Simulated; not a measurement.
**64-atom supercell of rocksalt PbS**

What do PBEsol, HSE06 and r²SCAN give for the perfect crystal in this cell, and at what cost?

All numbers are computed with an electronic-structure code (PAW, plane waves).

**1. The system as built**

64 atoms (32 S, 32 Pb); a = 11.800 Å, b = 11.800 Å, c = 11.800 Å, α = 90.00°, β = 90.00°, γ = 90.00°.

Plan of the steps: (2) PBEsol cell relaxation at the single k point (¼, ¼, ¼), on 1 × NVIDIA H100 80GB HBM3 with 4 threads of AMD EPYC 7R13; (3) HSE06 single point at the Γ point alone, on 1 × NVIDIA H100 80GB HBM3 with 4 threads of AMD EPYC 7R13; (4) r²SCAN single point at the Γ point alone, on 1 × NVIDIA H100 80GB HBM3 with 4 threads of AMD EPYC 7R13.

**2. PBEsol relaxation of the cell and the positions**

File in.yaml:

```yaml
crystal:
  lattice:
    - [11.800000, 0.000000, 0.000000]
    - [0.000000, 11.800000, 0.000000]
    - [0.000000, 0.000000, 11.800000]
  atoms:
    - { symbol: S, position: [0.250000, 0.000000, 0.000000] }
    - { symbol: S, position: [0.250000, 0.000000, 0.500000] }
    - { symbol: S, position: [0.250000, 0.500000, 0.000000] }
    - { symbol: S, position: [0.250000, 0.500000, 0.500000] }
    - { symbol: S, position: [0.750000, 0.000000, 0.000000] }
    - { symbol: S, position: [0.750000, 0.000000, 0.500000] }
    - { symbol: S, position: [0.750000, 0.500000, 0.000000] }
    - { symbol: S, position: [0.750000, 0.500000, 0.500000] }
    - { symbol: S, position: [0.000000, 0.250000, 0.000000] }
    - { symbol: S, position: [0.000000, 0.250000, 0.500000] }
    - { symbol: S, position: [0.000000, 0.750000, 0.000000] }
    - { symbol: S, position: [0.000000, 0.750000, 0.500000] }
    - { symbol: S, position: [0.500000, 0.250000, 0.000000] }
    - { symbol: S, position: [0.500000, 0.250000, 0.500000] }
    - { symbol: S, position: [0.500000, 0.750000, 0.000000] }
    - { symbol: S, position: [0.500000, 0.750000, 0.500000] }
    - { symbol: S, position: [0.000000, 0.000000, 0.250000] }
    - { symbol: S, position: [0.000000, 0.000000, 0.750000] }
    - { symbol: S, position: [0.000000, 0.500000, 0.250000] }
    - { symbol: S, position: [0.000000, 0.500000, 0.750000] }
    - { symbol: S, position: [0.500000, 0.000000, 0.250000] }
    - { symbol: S, position: [0.500000, 0.000000, 0.750000] }
    - { symbol: S, position: [0.500000, 0.500000, 0.250000] }
    - { symbol: S, position: [0.500000, 0.500000, 0.750000] }
    - { symbol: S, position: [0.250000, 0.250000, 0.250000] }
    - { symbol: S, position: [0.250000, 0.250000, 0.750000] }
    - { symbol: S, position: [0.250000, 0.750000, 0.250000] }
    - { symbol: S, position: [0.250000, 0.750000, 0.750000] }
    - { symbol: S, position: [0.750000, 0.250000, 0.250000] }
    - { symbol: S, position: [0.750000, 0.250000, 0.750000] }
    - { symbol: S, position: [0.750000, 0.750000, 0.250000] }
    - { symbol: S, position: [0.750000, 0.750000, 0.750000] }
    - { symbol: Pb, position: [0.000000, 0.000000, 0.000000] }
    - { symbol: Pb, position: [0.000000, 0.000000, 0.500000] }
    - { symbol: Pb, position: [0.000000, 0.500000, 0.000000] }
    - { symbol: Pb, position: [0.000000, 0.500000, 0.500000] }
    - { symbol: Pb, position: [0.500000, 0.000000, 0.000000] }
    - { symbol: Pb, position: [0.500000, 0.000000, 0.500000] }
    - { symbol: Pb, position: [0.500000, 0.500000, 0.000000] }
    - { symbol: Pb, position: [0.500000, 0.500000, 0.500000] }
    - { symbol: Pb, position: [0.250000, 0.250000, 0.000000] }
    - { symbol: Pb, position: [0.250000, 0.250000, 0.500000] }
    - { symbol: Pb, position: [0.250000, 0.750000, 0.000000] }
    - { symbol: Pb, position: [0.250000, 0.750000, 0.500000] }
    - { symbol: Pb, position: [0.750000, 0.250000, 0.000000] }
    - { symbol: Pb, position: [0.750000, 0.250000, 0.500000] }
    - { symbol: Pb, position: [0.750000, 0.750000, 0.000000] }
    - { symbol: Pb, position: [0.750000, 0.750000, 0.500000] }
    - { symbol: Pb, position: [0.250000, 0.000000, 0.250000] }
    - { symbol: Pb, position: [0.250000, 0.000000, 0.750000] }
    - { symbol: Pb, position: [0.250000, 0.500000, 0.250000] }
    - { symbol: Pb, position: [0.250000, 0.500000, 0.750000] }
    - { symbol: Pb, position: [0.750000, 0.000000, 0.250000] }
    - { symbol: Pb, position: [0.750000, 0.000000, 0.750000] }
    - { symbol: Pb, position: [0.750000, 0.500000, 0.250000] }
    - { symbol: Pb, position: [0.750000, 0.500000, 0.750000] }
    - { symbol: Pb, position: [0.000000, 0.250000, 0.250000] }
    - { symbol: Pb, position: [0.000000, 0.250000, 0.750000] }
    - { symbol: Pb, position: [0.000000, 0.750000, 0.250000] }
    - { symbol: Pb, position: [0.000000, 0.750000, 0.750000] }
    - { symbol: Pb, position: [0.500000, 0.250000, 0.250000] }
    - { symbol: Pb, position: [0.500000, 0.250000, 0.750000] }
    - { symbol: Pb, position: [0.500000, 0.750000, 0.250000] }
    - { symbol: Pb, position: [0.500000, 0.750000, 0.750000] }
  symmetry: { detect: false }
kpoints:
  mp_grid: { grid: [1, 1, 1], shift: [0.25, 0.25, 0.25] }
hamiltonian:
  xc: pbesol
scf:
  occupations: { method: fermi_dirac, width: 0.01 }
relax:
  f_tol: 0.03
  max_steps: 80
  escape_saddle: false
  adjacent_minimum: "off"
  cell: { fix: [shape] }
output:
  forces: true
  eigenvalues: true
  populations: true
```

Run with:

```
$ dft run in.yaml --threads 4 --pin off --max-ram 42750MiB --runs-dir r --events-out ev --progress --plain --backend cuda --devices 0, --max-vram 37GiB
```

Further steps of the session: Single point with HSE06; r²SCAN on the same atoms.

Q: Predict the outcome of this session. Wanted: for each run, top filled to lowest empty; energy; pressure.

As calculated:

| level | time | k points | top filled to lowest empty (eV) | energy (eV/atom) | pressure (GPa) |
| --- | --- | --- | --- | --- | --- |
| PBEsol, relaxation | 18 s (GPU) | (¼, ¼, ¼) | 1.57 | -6320.4730 | 0.00 |
| HSE06 | 74 s (GPU) | Γ | 0.77 | -6406.5455 | - |
| r²SCAN | 10 s (GPU) | Γ | 0.51 | -6413.7037 | - |

| quantity | value |
| --- | --- |
| relaxation | 3 recorded steps, 0.00 eV gained |
| largest shift | 0.00 Å |
| relaxed cell | a = 11.795 Å, b = 11.795 Å, c = 11.795 Å, α = 90.00°, β = 90.00°, γ = 90.00° |

**What this shows.** Relaxation gains 0.00 eV and leaves the fractional positions as they were, while the volume changes by -0.1 %. At the same k points, r²SCAN gives a spacing 0.26 eV smaller than the 0.77 eV of HSE06. Rows on different k points differ by sampling as well as by level. The HSE06 single point took about 7.1 times as long as the r²SCAN one on the same kind of device. No spin–orbit coupling is included; with elements this heavy it would shift the edges. With one k point the spacing samples only the states that fold onto it, so it can exceed the gap over the zone.
